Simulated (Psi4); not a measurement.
# B3LYP/def2-TZVP (core potential, sweep point 6) run of InF (SMILES [F][In])

Aim: the vertical singlet–triplet gap of InF at B3LYP/def2-TZVP (core potential, sweep point 6), from 2 runs. 

The results are computed with Psi4 1.11.

4 further runs of the same task are left out: 4 set aside as unsound or not needed.

## Step 1: The structure to begin with

InF has 2 atoms, charge 0, and is taken as a singlet. As SMILES, `[F][In]`. The shape is that of a PBE0-D4/def2-TZVP optimisation.

Bond lengths: F1–In2 1.994 Å.

## Step 2: A single-point energy at B3LYP/def2-TZVP (core potential, sweep point 6)

The input, calc.inp:

```
memory 1600 mb

molecule mol {
  0 1
  F      0.00000000     0.00000000     0.03006554
  In     0.00000000     0.00000000     3.79755583
  units au
  symmetry c1
}

set {
  basis                def2-TZVP
  puream               true
  scf_type             pk
  dft_radial_points    99
  dft_spherical_points 590
  d_convergence        1e-08
  e_convergence        1e-08
}

E, wfn = energy('b3lyp', return_wfn=True)
print_variables()
```

On the command line:

```sh
$ psi4 -i calc.inp -o calc.out -n 1
```

calc.out, cut to the lines that bear on the results:

```text
[...]
    !!!  WARNING: ECP capability is in beta. Please check occupations closely.  !!!
[...]
  Running in c1 symmetry.
[...]
  Nuclear repulsion =   50.166021794843168
[...]
  Multiplicity = 1
[...]
  Nalpha       = 15
  Nbeta        = 15
[...]
    Number of basis functions: 81
[...]
   @RKS iter   1:  -289.95214769232348   -9.60763e-01   9.44148e-03 DIIS/ADIIS
[...]
   @RKS iter  12:  -290.15930776664987   -1.08002e-12   6.08469e-10 DIIS
[...]
    Orbital Energies [Eh]
    ---------------------
    Doubly Occupied:
       1A    -24.582148     2A     -4.668941     3A     -3.072974
       4A     -3.072974     5A     -3.064031     6A     -1.069367
       7A     -0.761582     8A     -0.761582     9A     -0.754347
      10A     -0.754347    11A     -0.749642    12A     -0.398757
      13A     -0.337121    14A     -0.337121    15A     -0.272932
[...]
  @RKS Final Energy:  -290.15930776664987
   => Energetics <=
    Nuclear Repulsion Energy =             50.1660217948431679
    One-Electron Energy =                -575.6429413557224279
    Two-Electron Energy =                 257.4359678701357552
    DFT Exchange-Correlation Energy =     -22.1183560759063269
    Empirical Dispersion Energy =           0.0000000000000000
    VV10 Nonlocal Energy =                  0.0000000000000000
    Total Energy =                       -290.1593077666498743
[...]
 Multipole Moments:
 ------------------------------------------------------------------------------------
     Multipole            Electronic (a.u.)      Nuclear  (a.u.)        Total (a.u.)
 ------------------------------------------------------------------------------------
 L = 1.  Multiply by 2.5417464519 to convert [e a0] to [Debye]
 Dipole X            :          0.0000000            0.0000000            0.0000000
 Dipole Y            :         -0.0000000            0.0000000           -0.0000000
 Dipole Z            :         19.1511027          -17.8711737            1.2799290
 Magnitude           :                                                    1.2799290
[...]
```

Run time: 8.1 s. Hardware: 1 thread of Intel Xeon at 2.70GHz, shared host; peak memory 0.52 GiB.

## Step 3: The triplet, same level

The input, calc.dat:

```
memory 1.6 GB

molecule mol {
  0 3
  F      0.00000000     0.00000000     0.03006554
  In     0.00000000     0.00000000     3.79755583
  units au
  symmetry c1
}

set {
  basis def2-TZVP
  reference uks
  puream true
  scf_type pk
  dft_radial_points 99
  dft_spherical_points 590
  d_convergence 1e-08
  e_convergence 1e-08
  maxiter 100
}

energy("b3lyp")
```

On the command line:

```sh
$ psi4 -n 1 calc.dat calc.out
```

calc.out, cut to the lines that bear on the results:

```text
[...]
    !!!  WARNING: ECP capability is in beta. Please check occupations closely.  !!!
[...]
  Running in c1 symmetry.
[...]
  Nuclear repulsion =   50.166021794843168
[...]
  Multiplicity = 3
[...]
  Nalpha       = 16
  Nbeta        = 14
[...]
    Number of basis functions: 81
[...]
   @UKS iter   1:  -289.83846971748011   -8.47085e-01   8.54903e-03 DIIS/ADIIS
[...]
   @UKS iter  12:  -290.01395838094231   -1.64846e-11   3.65365e-09 DIIS
[...]
   @S^2 Observed:                2.003779876E+00
[...]
    Orbital Energies [Eh]
    ---------------------
    Alpha Occupied:
       1A    -24.650692     2A     -4.710323     3A     -3.116917
       4A     -3.109911     5A     -3.107154     6A     -1.133481
       7A     -0.802691     8A     -0.802311     9A     -0.798541
      10A     -0.793803    11A     -0.792712    12A     -0.461084
      13A     -0.391781    14A     -0.390468    15A     -0.334350
      16A     -0.142372
    Alpha Virtual:
      17A     -0.094325    18A     -0.029133    19A      0.064145
      20A      0.068742    21A      0.085294    22A      0.133002
      23A      0.137548    24A      0.142810    25A      0.169191
[...]
  @UKS Final Energy:  -290.01395838094231
   => Energetics <=
    Nuclear Repulsion Energy =             50.1660217948431679
    One-Electron Energy =                -574.2636738002588572
    Two-Electron Energy =                 256.1543037396274940
    DFT Exchange-Correlation Energy =     -22.0706101151540892
    Empirical Dispersion Energy =           0.0000000000000000
    VV10 Nonlocal Energy =                  0.0000000000000000
    Total Energy =                       -290.0139583809423129
[...]
 Multipole Moments:
 ------------------------------------------------------------------------------------
     Multipole            Electronic (a.u.)      Nuclear  (a.u.)        Total (a.u.)
 ------------------------------------------------------------------------------------
 L = 1.  Multiply by 2.5417464519 to convert [e a0] to [Debye]
 Dipole X            :          0.0000004            0.0000000            0.0000004
 Dipole Y            :         -0.0000002            0.0000000           -0.0000002
 Dipole Z            :         18.9600916          -17.8711737            1.0889179
 Magnitude           :                                                    1.0889179
[...]
```

It took 9.9 s on 1 thread of Intel Xeon at 2.70GHz, shared host; peak memory 0.52 GiB.

## Step 4: What came out

Level: B3LYP/def2-TZVP (core potential, sweep point 6).

| quantity | value |
| --- | --- |
| singlet: total energy | -290.15931 Eh |
| singlet: dipole moment | 3.25 D |
| singlet: HOMO energy | -7.43 eV |
| singlet: LUMO energy | -1.84 eV |
| singlet: HOMO–LUMO gap | 5.59 eV |
| triplet: total energy | -290.01396 Eh |
| triplet: dipole moment | 2.77 D |
| triplet: HOMO energy (highest over α and β) | -3.87 eV |
| triplet: ⟨S²⟩ | 2.004 |
| vertical energy of the triplet above the singlet | 3.955 eV |

What this shows: At this shape the triplet lies 3.96 eV (91 kcal/mol) above the singlet.
